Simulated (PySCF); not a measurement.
# AlAsH8OSi: NMR shifts at several levels of theory

How much do the NMR shifts of AlAsH8OSi (`[H][As@OH25+]([H])([H])[AlH2-][O][SiH3]`) depend on the level of theory, and what does each level cost?

Computed with PySCF 2.14.0, with density-fitted response routines of our own, on a single molecule in the gas phase. Atoms count from 0, in the outputs and in this text.

## 1. Starting geometry

12 atoms, charge 0, multiplicity 1; geometry from: GFN2-xTB. The atoms were then displaced at random by about 0.01 Å, so the start is not that level's minimum.

Bonds of the start (Å): Si0–O1 1.65, O1–Al2 1.69, Al2–As3 2.62, Si0–H4 1.43, Si0–H5 1.49, Si0–H6 1.47, Al2–H7 1.55, Al2–H8 1.52, As3–H9 1.48, As3–H10 1.55, As3–H11 1.50.

## 2. Relaxing the molecule at PBE0-D3(BJ)/def2-SVP

Job settings and geometry (Å):

```
{"job": {"xc": "PBE0", "basis": "def2-SVP", "d3": "d3bj", "grid": 1, "shake": 0.01, "kind": "geom"}, "charge": 0, "multiplicity": 1}
Si     2.056900    -0.033470     0.892530
O      0.998410    -0.186240    -0.367700
Al    -0.091020    -0.344750    -1.653880
As    -2.078900    -0.061630     0.024290
H      2.609540    -1.332810     1.144480
H      1.223070     0.472720     2.017320
H      3.053760     0.970790     0.485230
H     -0.376990     0.936970    -2.472720
H     -0.332150    -1.750530    -2.186690
H     -1.693360     1.351470     0.216500
H     -3.535680     0.298510     0.424300
H     -1.793900    -0.349300     1.467310
```

Launch:

```
$ OMP_NUM_THREADS=1 python probes_run.py task.json out
```

The driver reads the jobs from task.json and runs them one after another.

What it wrote:

```text
step   0  E = -2846.77933903  max force = 0.029388
step   1  E = -2846.79159641  max force = 0.015493
step   2  E = -2846.79375669  max force = 0.010813
step   3  E = -2846.79572874  max force = 0.009235
step   4  E = -2846.79636223  max force = 0.006253
step   5  E = -2846.79733997  max force = 0.002702
step   6  E = -2846.79758007  max force = 0.002146
step   7  E = -2846.79778021  max force = 0.002408
step   8  E = -2846.79787881  max force = 0.001634
step   9  E = -2846.79791309  max force = 0.000633
step  10  E = -2846.79792701  max force = 0.000534
step  11  E = -2846.79793833  max force = 0.000712
step  12  E = -2846.79794155  max force = 0.000592
step  13  E = -2846.79794783  max force = 0.000610
step  14  E = -2846.79795627  max force = 0.000391
optimisation converged
```

Wall time 91 s (1 thread of Arm Neoverse V2, shared host); peak memory 0.52 GiB.

The steps of the relaxation:

```csv
step,energy from step 0 (eV),largest force component (eV/Å)
0,0.0000,1.5112
1,-0.3335,0.7967
2,-0.3923,0.5560
3,-0.4460,0.4749
4,-0.4632,0.3215
5,-0.4898,0.1389
6,-0.4964,0.1104
7,-0.5018,0.1238
8,-0.5045,0.0840
9,-0.5054,0.0326
10,-0.5058,0.0275
11,-0.5061,0.0366
12,-0.5062,0.0304
13,-0.5064,0.0314
14,-0.5066,0.0201
```

Distances of close pairs at the start and the end, largest changes first:

```csv
bond,before (Å),after (Å),change (Å)
Al2–H8,1.523,1.594,+0.071
Si0–H4,1.434,1.497,+0.063
Al2–As3,2.617,2.678,+0.061
Al2–H7,1.548,1.593,+0.045
As3–H10,1.553,1.511,-0.042
As3–H9,1.477,1.511,+0.033
O1–Al2,1.693,1.724,+0.031
Si0–H6,1.472,1.497,+0.024
```

The next job starts from the end point, and lists it.

```
                         at the end point                value
  point group (found at 0.08 Å tolerance)                   C1
rotational constants (GHz, main isotopes)  4.494, 0.953, 0.810
                        dipole moment (D)                 4.01
```

## 3. Nuclear shieldings: PBE0/6-31G*

Job settings and geometry (Å):

```
{"job": {"kind": "nmr", "xc": "PBE0", "basis": "6-31G*", "pop": true}, "charge": 0, "multiplicity": 1}
Si     2.288923    -0.085236     0.776379
O      1.092870    -0.168131    -0.335016
Al    -0.145010    -0.320008    -1.524748
As    -2.154836     0.279532     0.141023
H      2.813451    -1.446097     1.115426
H      1.778387     0.534660     2.043452
H      3.432157     0.746684     0.285969
H     -0.339584     0.897916    -2.532521
H     -0.626038    -1.794465    -1.890777
H     -2.172047     1.622559     0.832760
H     -3.600529     0.274235    -0.299402
H     -2.328541    -0.569919     1.378405
```

Method: GIAO PBE0/6-31G* NMR shielding, non-relativistic, gas phase.

What it wrote:

```text
coarse grid: 45056 points
cycle   1  E = -2846.8277492523  dE = -7.873e-01  |g| = 8.110e-01  |ddm| = 2.914e+00
cycle   2  E = -2846.4395182940  dE =  3.882e-01  |g| = 1.572e+00  |ddm| = 1.943e+00
cycle   3  E = -2846.9555639607  dE = -5.160e-01  |g| = 8.607e-02  |ddm| = 1.459e+00
cycle   4  E = -2846.9570264978  dE = -1.463e-03  |g| = 3.570e-02  |ddm| = 1.028e-01
cycle   5  E = -2846.9571659676  dE = -1.395e-04  |g| = 4.421e-03  |ddm| = 2.222e-02
cycle   6  E = -2846.9571701720  dE = -4.204e-06  |g| = 9.145e-04  |ddm| = 6.443e-03
final grid: 91080 points
cycle   7  E = -2846.9571794018  dE = -8.296e-08  |g| = 9.356e-04  |ddm| = 2.411e-03
cycle   8  E = -2846.9571794155  dE = -1.373e-08  |g| = 1.015e-03  |ddm| = 2.031e-03
cycle   9  E = -2846.9571795792  dE = -1.637e-07  |g| = 8.395e-05  |ddm| = 9.285e-04
cycle  10  E = -2846.9571795808  dE = -1.611e-09  |g| = 2.688e-05  |ddm| = 8.984e-05
cycle  11  E = -2846.9571795809  dE = -1.473e-10  |g| = 1.676e-06  |ddm| = 2.179e-05
converged SCF energy = -2846.9571795809

GIAO shielding tensors (ppm)
atom      isotropic    diamagn.    paramagn.     s11        s22        s33       span
  0 Si     439.358     879.845    -440.487    400.151    402.815    515.109    114.958
  1 O      312.914     391.384     -78.470    258.711    316.999    363.033    104.322
  2 Al     493.267     795.214    -301.947    439.293    513.773    526.736     87.444
  3 As    1910.656    2879.819    -969.163   1875.172   1919.668   1937.129     61.958
  4 H       26.614      28.627      -2.014     23.416     24.732     31.693      8.277
  5 H       26.757      30.165      -3.408     22.982     25.964     31.326      8.344
  6 H       26.624      28.248      -1.624     23.341     24.694     31.837      8.496
  7 H       26.909      28.525      -1.615     23.796     25.112     31.820      8.025
  8 H       26.897      28.569      -1.672     23.791     25.115     31.784      7.994
  9 H       28.366      29.703      -1.337     21.981     23.019     40.098     18.117
 10 H       28.555      28.188       0.367     21.965     22.716     40.985     19.021
 11 H       28.376      29.845      -1.469     22.045     23.058     40.026     17.981
```

Run time: 9.5 s. Hardware: 1 thread of Arm Neoverse V2, shared host; peak memory 0.54 GiB.

The references, computed at this level on geometries of the same kind, shield at (ppm): 1H TMS 31.96, 29Si TMS 418.1, 17O H2O 324.2, 27Al AlH4- 535.8, 75As AsH3 2003. Their shielding less the atom's gives the shift. The references are single molecules in the gas phase, so shifts against H2O, NH3, PH3, H3PO4 or CFCl3 are not on the usual liquid scales and can be off by tens of ppm. Shifts against hydride references such as AlH4− lie on their own scale. Atoms listed in one row are averaged.

```
       atoms                               environment  σ (ppm)  δ (ppm)
  H4, H5, H6         hydrogen on a silicon bonded to O    26.66     5.30
      H7, H8  hydrogen on an aluminium bonded to As, O    26.90     5.06
H9, H10, H11       hydrogen on an arsenic bonded to Al    28.43     3.53
         Si0                  silicon bonded to O, 3 H    439.4    -21.3
          O1                   oxygen bonded to Al, Si    312.9     11.3
         Al2            aluminium bonded to As, O, 2 H    493.3     42.5
         As3                 arsenic bonded to Al, 3 H     1911       92
```

Charges from the same density, by scheme (e):

| atoms | Mulliken | IAO | Hirshfeld | ESP fit |
| --- | --- | --- | --- | --- |
| Si0 | 0.58 | 0.84 | 0.35 | 0.44 |
| O1 | -0.69 | -0.89 | -0.39 | -0.47 |
| Al2 | 0.55 | 0.66 | 0.36 | 0.69 |
| As3 | -0.14 | 0.26 | 0.24 | 0.03 |

Mayer bond orders: Si0–O1 1.02, O1–Al2 0.86, Al2–As3 0.29.

## 4. NMR shieldings: PBE0/def2-SVP

Settings changed since step 3:

```diff
@@ -1,2 +1,2 @@
-{"job": {"kind": "nmr", "xc": "PBE0", "basis": "6-31G*", "pop": true}, "charge": 0, "multiplicity": 1}
+{"job": {"kind": "nmr", "xc": "PBE0", "basis": "def2-SVP", "pop": true}, "charge": 0, "multiplicity": 1}
 Si     2.288923    -0.085236     0.776379
```

With the program's defaults for keys left out, this is: GIAO PBE0/def2-SVP NMR shielding, non-relativistic, gas phase.

What it wrote:

```text
coarse grid: 45056 points
cycle   1  E = -2846.6620737976  dE = -8.216e-01  |g| = 8.064e-01  |ddm| = 3.091e+00
cycle   2  E = -2846.2868372381  dE =  3.752e-01  |g| = 1.554e+00  |ddm| = 2.159e+00
cycle   3  E = -2846.7876120882  dE = -5.008e-01  |g| = 9.107e-02  |ddm| = 1.639e+00
cycle   4  E = -2846.7892365968  dE = -1.625e-03  |g| = 3.918e-02  |ddm| = 1.221e-01
cycle   5  E = -2846.7894096350  dE = -1.730e-04  |g| = 5.286e-03  |ddm| = 3.214e-02
cycle   6  E = -2846.7894158671  dE = -6.232e-06  |g| = 9.370e-04  |ddm| = 7.643e-03
final grid: 91080 points
cycle   7  E = -2846.7894187007  dE = -1.052e-07  |g| = 8.920e-04  |ddm| = 2.380e-03
cycle   8  E = -2846.7894187316  dE = -3.085e-08  |g| = 9.149e-04  |ddm| = 2.006e-03
cycle   9  E = -2846.7894188886  dE = -1.570e-07  |g| = 7.207e-05  |ddm| = 9.351e-04
cycle  10  E = -2846.7894188897  dE = -1.108e-09  |g| = 1.987e-05  |ddm| = 7.387e-05
cycle  11  E = -2846.7894188897  dE = -7.640e-11  |g| = 2.421e-06  |ddm| = 1.792e-05
converged SCF energy = -2846.7894188897

GIAO shielding tensors (ppm)
atom      isotropic    diamagn.    paramagn.     s11        s22        s33       span
  0 Si     461.457     879.321    -417.865    424.005    428.119    532.246    108.241
  1 O      313.758     390.710     -76.951    262.695    322.746    355.835     93.140
  2 Al     483.589     794.101    -310.512    434.467    493.813    522.486     88.019
  3 As    1919.880    2877.540    -957.660   1863.627   1937.419   1958.594     94.967
  4 H       26.212      28.533      -2.321     23.068     24.347     31.222      8.155
  5 H       26.353      30.169      -3.816     22.698     25.512     30.849      8.151
  6 H       26.222      28.124      -1.902     23.000     24.329     31.338      8.338
  7 H       26.763      28.546      -1.783     23.718     25.122     31.449      7.731
  8 H       26.754      28.594      -1.839     23.711     25.147     31.405      7.694
  9 H       27.773      29.355      -1.582     21.450     22.277     39.593     18.143
 10 H       27.950      27.843       0.107     21.413     22.085     40.350     18.937
 11 H       27.795      29.502      -1.706     21.524     22.329     39.533     18.009
```

Run time: 11 s. Hardware: 1 thread of Arm Neoverse V2, shared host; peak memory 0.67 GiB.

This run: δ Si0 -54.3, O1 29.3, Al2 32.6, As3 68, H4 5.08, H7 4.58 ppm (means over like atoms).

## 5. Shielding tensors: PBE0/def2-TZVP

Settings changed since step 4:

```diff
@@ -1,2 +1,2 @@
-{"job": {"kind": "nmr", "xc": "PBE0", "basis": "def2-SVP", "pop": true}, "charge": 0, "multiplicity": 1}
+{"job": {"kind": "nmr", "xc": "PBE0", "basis": "def2-TZVP", "pop": true}, "charge": 0, "multiplicity": 1}
 Si     2.288923    -0.085236     0.776379
```

Method: GIAO PBE0/def2-TZVP NMR shielding, non-relativistic, gas phase.

What it wrote:

```text
coarse grid: 45056 points
cycle   1  E = -2847.2073994921  dE = -7.916e-01  |g| = 9.377e-01  |ddm| = 2.550e+00
cycle   2  E = -2846.7657674086  dE =  4.416e-01  |g| = 1.732e+00  |ddm| = 1.524e+00
cycle   3  E = -2847.3468386603  dE = -5.811e-01  |g| = 1.836e-01  |ddm| = 1.183e+00
cycle   4  E = -2847.3519691431  dE = -5.130e-03  |g| = 5.955e-02  |ddm| = 1.147e-01
cycle   5  E = -2847.3522403099  dE = -2.712e-04  |g| = 9.514e-03  |ddm| = 3.195e-02
cycle   6  E = -2847.3522571469  dE = -1.684e-05  |g| = 1.788e-03  |ddm| = 8.598e-03
cycle   7  E = -2847.3522578619  dE = -7.149e-07  |g| = 4.482e-04  |ddm| = 1.996e-03
final grid: 91080 points
cycle   8  E = -2847.3522918729  dE = -7.908e-08  |g| = 4.070e-04  |ddm| = 1.413e-03
cycle   9  E = -2847.3522918752  dE = -2.330e-09  |g| = 4.282e-04  |ddm| = 7.528e-04
cycle  10  E = -2847.3522919191  dE = -4.393e-08  |g| = 9.729e-05  |ddm| = 3.571e-04
cycle  11  E = -2847.3522919207  dE = -1.597e-09  |g| = 1.319e-05  |ddm| = 5.398e-05
cycle  12  E = -2847.3522919208  dE = -4.729e-11  |g| = 4.058e-06  |ddm| = 8.877e-06
converged SCF energy = -2847.3522919208

GIAO shielding tensors (ppm)
atom      isotropic    diamagn.    paramagn.     s11        s22        s33       span
  0 Si     382.892     878.527    -495.635    336.625    340.586    471.464    134.840
  1 O      297.898     367.309     -69.412    259.230    300.884    333.579     74.349
  2 Al     449.719     798.462    -348.743    388.027    467.690    493.439    105.412
  3 As    1829.526    2877.605   -1048.079   1797.617   1831.682   1859.279     61.662
  4 H       26.085      29.038      -2.952     23.153     24.128     30.976      7.823
  5 H       26.202      30.488      -4.285     22.796     25.185     30.626      7.830
  6 H       26.091      28.671      -2.580     23.090     24.114     31.069      7.979
  7 H       26.679      29.061      -2.382     23.721     25.024     31.292      7.571
  8 H       26.669      29.096      -2.427     23.709     25.046     31.253      7.544
  9 H       27.780      28.680      -0.900     21.557     22.328     39.456     17.899
 10 H       27.899      27.495       0.404     21.358     22.102     40.238     18.880
 11 H       27.797      28.802      -1.005     21.617     22.368     39.406     17.790
```

It took 25 s on 1 thread of Arm Neoverse V2, shared host; peak memory 0.89 GiB.

In short: δ Si0 -51.3, O1 34.7, Al2 38.7, As3 106, H4 5.35, H7 4.81 ppm (means over like atoms).

(Part 1 of 2 ends here.)
